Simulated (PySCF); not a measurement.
# C₂H₇AlOSi: core binding energies at several levels of theory, part 3 of 4

PySCF 2.14.0. Atoms count from 0. Earlier steps stand in the parts before.

### Step 8. Core-electron binding energies: SCAN, X2C

Job settings and geometry (Å):

```
{"job": {"kind": "xps", "basis": "pcX-1"}, "charge": 0, "multiplicity": 1}
C     -1.294767     0.143195    -0.065593
C     -0.296166    -1.030095    -0.231085
Si     1.436666    -0.481243     0.338349
O      1.394280     1.173651     0.087456
Al    -0.201531     1.777572    -0.204513
H     -2.158518     0.059738    -0.744962
H     -1.725328     0.137043     0.954680
H     -0.205473    -1.290991    -1.300780
H     -0.634196    -1.951202     0.273943
H      2.523973    -1.115964    -0.466192
H      1.673794    -0.777505     1.786819
H     -0.473992     3.317476    -0.435237
```

Method: delta-SCF UKS SCAN, pcX-1 on the ionised atom, pcseg-1 elsewhere, spin-free X2C.

The program printed:

```text
ground state, core basis on atom 0 (C), 123 functions
  cycle   1  E = -688.36540604  |g| = 9.02e-01
  cycle   2  E = -687.55786412  |g| = 2.06e+00
  cycle   3  E = -688.52074253  |g| = 3.02e-01
  cycle   4  E = -688.53987054  |g| = 1.28e-01
  cycle   5  E = -688.54419934  |g| = 2.33e-02
  cycle   6  E = -688.54437672  |g| = 4.82e-03
  cycle   7  E = -688.54437827  |g| = 1.48e-03
  cycle   8  E = -688.54438015  |g| = 6.51e-04
  cycle   9  E = -688.54438033  |g| = 9.00e-05
  E(ground) = -688.61455501 Eh
hole in C 1s of atom 0
  cycle   1  E = -677.31425061  |g| = 1.51e+00
  cycle   2  E = -676.59691293  |g| = 1.83e+00
  cycle   3  E = -677.83673609  |g| = 3.66e-01
  cycle   4  E = -677.86020334  |g| = 2.82e-01
  cycle   5  E = -677.89040485  |g| = 7.16e-02
  cycle   6  E = -677.89250981  |g| = 8.17e-03
  cycle   7  E = -677.89254833  |g| = 3.89e-03
  cycle   8  E = -677.89255770  |g| = 1.88e-03
  cycle   9  E = -677.89255995  |g| = 6.60e-04
  cycle  10  E = -677.89256073  |g| = 1.94e-04
  E(ion) = -677.96211953 Eh   <S^2> = 0.7686   hole on atom = 1.000   binding energy = 289.868 eV
ground state, core basis on atom 1 (C), 123 functions
  cycle   1  E = -688.54357457  |g| = 4.26e-02
  cycle   2  E = -688.54314846  |g| = 5.71e-02
  cycle   3  E = -688.54398547  |g| = 3.04e-03
  cycle   4  E = -688.54398674  |g| = 1.50e-03
  cycle   5  E = -688.54398826  |g| = 6.36e-04
  cycle   6  E = -688.54398823  |g| = 1.61e-04
  E(ground) = -688.61401836 Eh
hole in C 1s of atom 1
  cycle   1  E = -677.30781491  |g| = 1.51e+00
  cycle   2  E = -676.53478048  |g| = 1.87e+00
  cycle   3  E = -677.82164504  |g| = 3.87e-01
  cycle   4  E = -677.84702331  |g| = 3.04e-01
  cycle   5  E = -677.88166961  |g| = 7.03e-02
  cycle   6  E = -677.88370729  |g| = 9.15e-03
  cycle   7  E = -677.88374981  |g| = 4.20e-03
  cycle   8  E = -677.88376309  |g| = 1.94e-03
  cycle   9  E = -677.88376662  |g| = 7.50e-04
  cycle  10  E = -677.88376716  |g| = 2.25e-04
  E(ion) = -677.95337339 Eh   <S^2> = 0.7688   hole on atom = 1.000   binding energy = 290.091 eV
ground state, core basis on atom 2 (Si), 135 functions
  cycle   1  E = -688.64238774  |g| = 1.84e-01
  cycle   2  E = -688.64212945  |g| = 5.52e-02
  cycle   3  E = -688.64190764  |g| = 5.79e-02
  cycle   4  E = -688.64278528  |g| = 8.84e-03
  cycle   5  E = -688.64279539  |g| = 4.42e-03
  cycle   6  E = -688.64280088  |g| = 4.33e-04
  E(ground) = -688.67119035 Eh
hole in Si 1s of atom 2
  cycle   1  E = -619.70892693  |g| = 4.35e+00
  cycle   2  E = -619.57714244  |g| = 2.20e+00
  cycle   3  E = -620.34714140  |g| = 8.05e-01
  cycle   4  E = -620.73380366  |g| = 2.38e-01
  cycle   5  E = -620.75261338  |g| = 1.50e-01
  cycle   6  E = -620.76200642  |g| = 4.03e-02
  cycle   7  E = -620.76242857  |g| = 2.23e-02
  cycle   8  E = -620.76269716  |g| = 4.15e-03
  cycle   9  E = -620.76270678  |g| = 9.99e-04
  cycle  10  E = -620.76270634  |g| = 3.58e-04
  E(ion) = -620.80028692 Eh   <S^2> = 0.7521   hole on atom = 1.000   binding energy = 1846.861 eV
hole in Si 2p of atom 2
  cycle   1  E = -684.36647615  |g| = 1.23e+00
  cycle   2  E = -684.21032834  |g| = 1.11e+00
  cycle   3  E = -684.64126339  |g| = 2.88e-01
  cycle   4  E = -684.67618953  |g| = 1.59e-01
  cycle   5  E = -684.68440733  |g| = 6.15e-02
  cycle   6  E = -684.68606761  |g| = 1.68e-02
  cycle   7  E = -684.68622464  |g| = 3.84e-03
  cycle   8  E = -684.68623146  |g| = 9.34e-04
  cycle   9  E = -684.68623172  |g| = 2.43e-04
  E(ion) = -684.72689839 Eh   <S^2> = 0.7513   hole on atom = 1.002   binding energy = 107.330 eV
  2p3/2 = 107.079 eV   2p1/2 = 107.702 eV
ground state, core basis on atom 3 (O), 123 functions
  cycle   1  E = -688.54805593  |g| = 4.34e-02
  cycle   2  E = -688.54769866  |g| = 5.81e-02
  cycle   3  E = -688.54838301  |g| = 2.05e-02
  cycle   4  E = -688.54845676  |g| = 3.98e-03
  cycle   5  E = -688.54846159  |g| = 4.60e-04
  E(ground) = -688.61594855 Eh
hole in O 1s of atom 3
  cycle   1  E = -667.97611474  |g| = 2.23e+00
  cycle   2  E = -667.53967183  |g| = 2.17e+00
  cycle   3  E = -668.76035799  |g| = 3.84e-01
  cycle   4  E = -668.79645575  |g| = 1.38e-01
  cycle   5  E = -668.80589633  |g| = 5.17e-02
  cycle   6  E = -668.80739589  |g| = 9.01e-03
  cycle   7  E = -668.80743658  |g| = 3.27e-03
  cycle   8  E = -668.80744191  |g| = 1.07e-03
  cycle   9  E = -668.80744170  |g| = 5.53e-04
  cycle  10  E = -668.80744316  |g| = 1.02e-04
  E(ion) = -668.87599084 Eh   <S^2> = 0.7620   hole on atom = 1.000   binding energy = 537.152 eV
ground state, core basis on atom 4 (Al), 135 functions
  cycle   1  E = -688.62082612  |g| = 1.58e-01
  cycle   2  E = -688.61992875  |g| = 8.92e-02
  cycle   3  E = -688.61925868  |g| = 1.00e-01
  cycle   4  E = -688.62123825  |g| = 1.21e-02
  cycle   5  E = -688.62125889  |g| = 1.03e-03
  cycle   6  E = -688.62125878  |g| = 3.23e-04
  E(ground) = -688.65455008 Eh
hole in Al 1s of atom 4
  cycle   1  E = -630.03307538  |g| = 3.97e+00
  cycle   2  E = -629.14034613  |g| = 2.22e+00
  cycle   3  E = -628.67503530  |g| = 1.54e+00
  cycle   4  E = -630.97491786  |g| = 2.65e-01
  cycle   5  E = -631.00786722  |g| = 1.62e-01
  cycle   6  E = -631.02548741  |g| = 3.63e-02
  cycle   7  E = -631.02613912  |g| = 1.80e-02
  cycle   8  E = -631.02627127  |g| = 9.68e-03
  cycle   9  E = -631.02630656  |g| = 3.48e-03
  cycle  10  E = -631.02631161  |g| = 7.81e-04
  cycle  11  E = -631.02631131  |g| = 4.06e-04
  E(ion) = -631.06360097 Eh   <S^2> = 0.7522   hole on atom = 1.000   binding energy = 1567.130 eV
hole in Al 2p of atom 4
  cycle   1  E = -685.36541474  |g| = 1.07e+00
  cycle   2  E = -684.48799649  |g| = 1.28e+00
  cycle   3  E = -685.50337523  |g| = 3.97e-01
  cycle   4  E = -685.62641667  |g| = 1.49e-01
  cycle   5  E = -685.62618101  |g| = 1.58e-01
  cycle   6  E = -685.63630853  |g| = 2.53e-02
  cycle   7  E = -685.63660377  |g| = 9.11e-03
  cycle   8  E = -685.63664912  |g| = 2.68e-03
  cycle   9  E = -685.63665321  |g| = 9.43e-04
  cycle  10  E = -685.63665377  |g| = 3.66e-04
  E(ion) = -685.67602982 Eh   <S^2> = 0.7532   hole on atom = 1.003   binding energy = 81.050 eV
  2p3/2 = 80.585 eV   2p1/2 = 81.154 eV
```

Run time: 42 s. Hardware: 1 thread of Arm Neoverse V1, shared host; peak memory 0.52 GiB.

The holes in one table. −ε is the ground-state orbital energy:

| hole | stands for | environment | ΔSCF (eV; 2p as the shell's mean) | −ε (eV) | ⟨S²⟩ |
| --- | --- | --- | --- | --- | --- |
| C1s on C0 | C0 | sp3 CH2 bonded to Al | 289.87 | 273.2 | 0.769 |
| C1s on C1 | C1 | sp3 CH2 bonded to Si | 290.09 | 273.4 | 0.769 |
| Si1s on Si2 | Si2 | silicon bonded to C, O, 2 H, in a 5-membered ring | 1846.86 | 1793.6 | 0.752 |
| Si2p on Si2 | Si2 | silicon bonded to C, O, 2 H, in a 5-membered ring | 107.29 | 96.4 | 0.751 |
| O1s on O3 | O3 | oxygen bonded to Al, Si, in a 5-membered ring | 537.15 | 515.7 | 0.762 |
| Al1s on Al4 | Al4 | aluminium bonded to C, O, H, in a 5-membered ring | 1567.13 | 1518.2 | 0.752 |
| Al2p on Al4 | Al4 | aluminium bonded to C, O, H, in a 5-membered ring | 80.77 | 70.8 | 0.753 |

With the spin-orbit splitting: Si2 2p3/2 107.08, 2p1/2 107.70 eV; Al4 2p3/2 80.59, 2p1/2 81.15 eV. The table gives each 2p level as the mean over the whole 2p shell (two parts 2p3/2, one part 2p1/2), which differs a little from the single hole in the log.

### Step 9. Core-electron binding energies: SCAN, X2C

The job, as its differences from that of step 8:

```diff
@@ -1,2 +1,2 @@
-{"job": {"kind": "xps", "basis": "pcX-1"}, "charge": 0, "multiplicity": 1}
+{"job": {"kind": "xps", "basis": "def2-TZVP"}, "charge": 0, "multiplicity": 1}
 C     -1.294767     0.143195    -0.065593
```

Method: delta-SCF UKS SCAN, def2-TZVP on the ionised atom, pcseg-1 elsewhere, spin-free X2C.

The program printed:

```text
ground state, core basis on atom 0 (C), 130 functions
  cycle   1  E = -688.38010294  |g| = 9.11e-01
  cycle   2  E = -687.55346591  |g| = 2.08e+00
  cycle   3  E = -688.53969091  |g| = 3.06e-01
  cycle   4  E = -688.55896751  |g| = 1.32e-01
  cycle   5  E = -688.56360985  |g| = 2.57e-02
  cycle   6  E = -688.56381979  |g| = 5.03e-03
  cycle   7  E = -688.56382716  |g| = 1.64e-03
  cycle   8  E = -688.56382637  |g| = 6.86e-04
  cycle   9  E = -688.56382792  |g| = 1.08e-04
  E(ground) = -688.63422851 Eh
hole in C 1s of atom 0
  cycle   1  E = -677.33140065  |g| = 1.47e+00
  cycle   2  E = -676.64451937  |g| = 1.69e+00
  cycle   3  E = -677.81774618  |g| = 4.15e-01
  cycle   4  E = -677.86195334  |g| = 2.89e-01
  cycle   5  E = -677.89400979  |g| = 6.58e-02
  cycle   6  E = -677.89586685  |g| = 9.47e-03
  cycle   7  E = -677.89592173  |g| = 3.47e-03
  cycle   8  E = -677.89592854  |g| = 2.12e-03
  cycle   9  E = -677.89593205  |g| = 6.87e-04
  cycle  10  E = -677.89593239  |g| = 2.69e-04
  E(ion) = -677.96541273 Eh   <S^2> = 0.7677   hole on atom = 1.000   binding energy = 290.313 eV
ground state, core basis on atom 1 (C), 130 functions
  cycle   1  E = -688.56350338  |g| = 1.70e-02
  cycle   2  E = -688.56346500  |g| = 1.96e-02
  cycle   3  E = -688.56356192  |g| = 3.18e-03
  cycle   4  E = -688.56356515  |g| = 1.79e-03
  cycle   5  E = -688.56356618  |g| = 6.69e-04
  cycle   6  E = -688.56356438  |g| = 9.80e-05
  E(ground) = -688.63384264 Eh
hole in C 1s of atom 1
  cycle   1  E = -677.32548724  |g| = 1.47e+00
  cycle   2  E = -676.57407956  |g| = 1.74e+00
  cycle   3  E = -677.80267818  |g| = 4.36e-01
  cycle   4  E = -677.84954633  |g| = 3.10e-01
  cycle   5  E = -677.88594027  |g| = 6.52e-02
  cycle   6  E = -677.88776917  |g| = 1.06e-02
  cycle   7  E = -677.88783364  |g| = 3.68e-03
  cycle   8  E = -677.88784396  |g| = 2.19e-03
  cycle   9  E = -677.88784517  |g| = 7.93e-04
  cycle  10  E = -677.88784747  |g| = 3.07e-04
  E(ion) = -677.95744112 Eh   <S^2> = 0.7678   hole on atom = 1.000   binding energy = 290.520 eV
ground state, core basis on atom 2 (Si), 132 functions
  cycle   1  E = -688.59535405  |g| = 4.85e-02
  cycle   2  E = -688.59523412  |g| = 4.76e-02
  cycle   3  E = -688.59560542  |g| = 1.83e-02
  cycle   4  E = -688.59566753  |g| = 4.15e-03
  cycle   5  E = -688.59567308  |g| = 9.23e-04
  cycle   6  E = -688.59567489  |g| = 3.41e-04
  E(ground) = -688.62493790 Eh
hole in Si 1s of atom 2
  cycle   1  E = -619.64468684  |g| = 2.95e+00
  cycle   2  E = -619.08719153  |g| = 1.97e+00
  cycle   3  E = -620.11208995  |g| = 7.95e-01
  cycle   4  E = -620.56652542  |g| = 1.49e-01
  cycle   5  E = -620.56905765  |g| = 1.38e-01
  cycle   6  E = -620.57865395  |g| = 3.88e-02
  cycle   7  E = -620.57922829  |g| = 1.45e-02
  cycle   8  E = -620.57932040  |g| = 3.13e-03
  cycle   9  E = -620.57932643  |g| = 8.58e-04
  cycle  10  E = -620.57932624  |g| = 4.21e-04
  E(ion) = -620.61743772 Eh   <S^2> = 0.7520   hole on atom = 1.000   binding energy = 1850.578 eV
hole in Si 2p of atom 2
  cycle   1  E = -684.32128430  |g| = 1.19e+00
  cycle   2  E = -684.05632810  |g| = 1.12e+00
  cycle   3  E = -684.57421042  |g| = 3.30e-01
  cycle   4  E = -684.62699827  |g| = 1.63e-01
  cycle   5  E = -684.63569735  |g| = 6.91e-02
  cycle   6  E = -684.63766242  |g| = 2.10e-02
  cycle   7  E = -684.63791040  |g| = 3.28e-03
  cycle   8  E = -684.63791808  |g| = 1.11e-03
  cycle   9  E = -684.63791828  |g| = 3.45e-04
  E(ion) = -684.68032040 Eh   <S^2> = 0.7513   hole on atom = 1.003   binding energy = 107.339 eV
  2p3/2 = 107.095 eV   2p1/2 = 107.708 eV
ground state, core basis on atom 3 (O), 130 functions
  cycle   1  E = -688.59215259  |g| = 8.09e-02
  cycle   2  E = -688.58747038  |g| = 1.76e-01
  cycle   3  E = -688.59334234  |g| = 1.15e-02
  cycle   4  E = -688.59336886  |g| = 2.67e-03
  cycle   5  E = -688.59337483  |g| = 9.85e-04
  cycle   6  E = -688.59337146  |g| = 3.08e-04
  E(ground) = -688.66098518 Eh
hole in O 1s of atom 3
  cycle   1  E = -668.01519492  |g| = 2.14e+00
  cycle   2  E = -667.62536380  |g| = 1.94e+00
  cycle   3  E = -668.75769124  |g| = 4.51e-01
  cycle   4  E = -668.81879872  |g| = 1.42e-01
  cycle   5  E = -668.82815938  |g| = 6.09e-02
  cycle   6  E = -668.83024539  |g| = 6.18e-03
  cycle   7  E = -668.83026377  |g| = 3.52e-03
  cycle   8  E = -668.83027028  |g| = 1.02e-03
  cycle   9  E = -668.83027149  |g| = 5.36e-04
  cycle  10  E = -668.83027083  |g| = 9.72e-05
  E(ion) = -668.89908584 Eh   <S^2> = 0.7618   hole on atom = 1.000   binding energy = 537.749 eV
ground state, core basis on atom 4 (Al), 132 functions
  cycle   1  E = -688.58628465  |g| = 1.30e-01
  cycle   2  E = -688.57598370  |g| = 2.62e-01
  cycle   3  E = -688.58928463  |g| = 1.65e-02
  cycle   4  E = -688.58934216  |g| = 2.34e-03
  cycle   5  E = -688.58934360  |g| = 1.45e-03
  cycle   6  E = -688.58934371  |g| = 3.26e-04
  E(ground) = -688.62375599 Eh
hole in Al 1s of atom 4
  cycle   1  E = -629.98939394  |g| = 2.90e+00
  cycle   2  E = -629.07058254  |g| = 1.96e+00
  cycle   3  E = -630.31160613  |g| = 8.27e-01
  cycle   4  E = -630.88504326  |g| = 1.08e-01
  cycle   5  E = -630.89022436  |g| = 9.20e-02
  cycle   6  E = -630.89449710  |g| = 3.55e-02
  cycle   7  E = -630.89506639  |g| = 1.39e-02
  cycle   8  E = -630.89513925  |g| = 5.18e-03
  cycle   9  E = -630.89515254  |g| = 1.64e-03
  cycle  10  E = -630.89515415  |g| = 4.92e-04
  E(ion) = -630.93323777 Eh   <S^2> = 0.7518   hole on atom = 1.000   binding energy = 1569.839 eV
hole in Al 2p of atom 4
  cycle   1  E = -685.33429803  |g| = 1.05e+00
  cycle   2  E = -684.43991971  |g| = 1.24e+00
  cycle   3  E = -685.45586270  |g| = 4.10e-01
  cycle   4  E = -685.58895807  |g| = 1.46e-01
  cycle   5  E = -685.59001821  |g| = 1.51e-01
  cycle   6  E = -685.59923155  |g| = 2.70e-02
  cycle   7  E = -685.59957099  |g| = 8.96e-03
  cycle   8  E = -685.59961579  |g| = 2.35e-03
  cycle   9  E = -685.59961804  |g| = 9.87e-04
  cycle  10  E = -685.59961841  |g| = 3.92e-04
  E(ion) = -685.64056376 Eh   <S^2> = 0.7532   hole on atom = 1.004   binding energy = 81.177 eV
  2p3/2 = 80.709 eV   2p1/2 = 81.279 eV
```

It took 46 s on 1 thread of Arm Neoverse V1, shared host; peak memory 0.52 GiB.

The holes in one table. −ε is the ground-state orbital energy:

| hole | stands for | environment | ΔSCF (eV; 2p as the shell's mean) | −ε (eV) | ⟨S²⟩ |
| --- | --- | --- | --- | --- | --- |
| C1s on C0 | C0 | sp3 CH2 bonded to Al | 290.31 | 273.3 | 0.768 |
| C1s on C1 | C1 | sp3 CH2 bonded to Si | 290.52 | 273.4 | 0.768 |
| Si1s on Si2 | Si2 | silicon bonded to C, O, 2 H, in a 5-membered ring | 1850.58 | 1794.5 | 0.752 |
| Si2p on Si2 | Si2 | silicon bonded to C, O, 2 H, in a 5-membered ring | 107.30 | 96.3 | 0.751 |
| O1s on O3 | O3 | oxygen bonded to Al, Si, in a 5-membered ring | 537.75 | 515.9 | 0.762 |
| Al1s on Al4 | Al4 | aluminium bonded to C, O, H, in a 5-membered ring | 1569.84 | 1518.8 | 0.752 |
| Al2p on Al4 | Al4 | aluminium bonded to C, O, H, in a 5-membered ring | 80.90 | 70.8 | 0.753 |

With the spin-orbit splitting: Si2 2p3/2 107.10, 2p1/2 107.71 eV; Al4 2p3/2 80.71, 2p1/2 81.28 eV. The table gives each 2p level as the mean over the whole 2p shell (two parts 2p3/2, one part 2p1/2), which differs a little from the single hole in the log.

(Continued in part 4 of 4.)
